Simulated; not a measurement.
# Zr4Sc3: a trial structure relaxed, part 4 of 4

Where does this trial cell of Zr4Sc3 go when cell and atoms are let free?

DFT PBE, scalar-relativistic, plane waves, PAW. Earlier steps stand in the parts before.

## Step 6: Changed: ecutwfc 350 eV

Input file input.yaml:

```yaml
crystal:
  lattice:
    - [5.6592995236, 0.0, 0.0]
    - [0.0, 5.6592995236, 0.0]
    - [0.0, 0.0, 5.6592995236]
  atoms:
    - { symbol: Zr, position: [0.5, 0.5, 0.5] }
    - { symbol: Zr, position: [0.5, 0.0, 0.0] }
    - { symbol: Zr, position: [0.0, 0.5, 0.0] }
    - { symbol: Zr, position: [0.0, 0.0, 0.5] }
    - { symbol: Sc, position: [0.5, 0.5, 0.0] }
    - { symbol: Sc, position: [0.0, 0.5, 0.5] }
    - { symbol: Sc, position: [0.5, 0.0, 0.5] }
basis:
  ecutwfc: "350 eV"
kpoints:
  mp_grid: { grid: [8, 8, 8] }
hamiltonian:
  xc: pbe
scf:
  occupations: { method: gaussian, width: 0.1 }
output:
  forces: true
  eigenvalues: true
  stress: true
```

Started as:

```console
> dft run input.yaml --threads 1 --pin off --max-ram 2048MiB --backend cpu --events-out ev --progress --plain --runs-dir out
```

Output (excerpt; [...] marks lines left out):

```text
Warning: basis.ecutwfc = 350 eV is below the records' recommended 420 eV, and the density's cutoff is lower with it unless basis.ecutrho_ratio is high enough to keep the records' density cutoff: compare with a run at a higher cutoff
Warning: RAYON_NUM_THREADS=1 ignored (pool sized by the plan → 1); use --threads N
[...]
Pseudopotentials: kind: paw
Pseudopotential: Zr, paw, valence charge 12, recommended cutoff 420 eV (normal), Zr.paw
Pseudopotential: Sc, paw, valence charge 11, recommended cutoff 420 eV (normal), Sc.paw
Functional definition: PBE
[...]
  atom   1  Zr     0.00000000     0.00000000    -0.00000000
  atom   2  Zr     0.00000000    -0.00000000    -0.00000000
  atom   3  Zr     0.00000000     0.00000000     0.00000000
  atom   4  Zr     0.00000000     0.00000000     0.00000000
  atom   5  Sc     0.00000000    -0.00000000     0.00000000
  atom   6  Sc     0.00000000    -0.00000000     0.00000000
  atom   7  Sc     0.00000000    -0.00000000     0.00000000
[...]
--- Stress (GPa, compression-positive) ---
        0.006502       0.000000       0.000000
       -0.000000       0.006502       0.000000
       -0.000000       0.000000       0.006502
  P = ⅓ Tr σ = 0.0065 GPa (0.065 kbar)
--- Band table (eV; the first three rows and the last of 35) ---
[...]
```

It took 12 s on 1 thread of Arm Neoverse V2, shared host; peak memory 0.48 GiB.

| run | ending | energy change | pressure (GPa) | gap (eV) | force (eV/Å) | cycles | time |
| --- | --- | --- | --- | --- | --- | --- | --- |
| step 5 | converged | 0 | 0.0 | 0.00 | 0.00 | - | 77 s |
| variant | converged | +1.1 meV/atom | 0.0 | 0.00 | 0.00 | 7 | 12 s |

Changing the cutoff moves the energy by +1.1 meV/atom. The lower cutoff gives the higher energy: the smaller basis describes the state less well. The log warns that the cutoff is under what these potentials recommend, so the shift is basis error.

## Step 7: What came out

The summary covers parts 1 to 4. Changes of volume or cell count from the first structure of part 1.

| quantity | value |
| --- | --- |
| symmetry at the end (tolerance 0.05 Å) | space group Pm-3m (No. 221) |
| conventional cell | a = 5.659 Å, b = 5.659 Å, c = 5.659 Å, α = 90.00°, β = 90.00°, γ = 90.00° |
| volume | 25.89 Å³/atom |
| energy over the elements | +1.04 eV/atom |
| gap on the mesh | none (metal) |

What this shows: The space group Pm-3m (No. 221) is kept, and the volume per atom grows by 82.0 % from the first guess. With a positive formation energy it can't be a ground state. No finished test with a distortion of lower symmetry is shown, so the end may be a saddle point. Other magnetic orders were not searched.
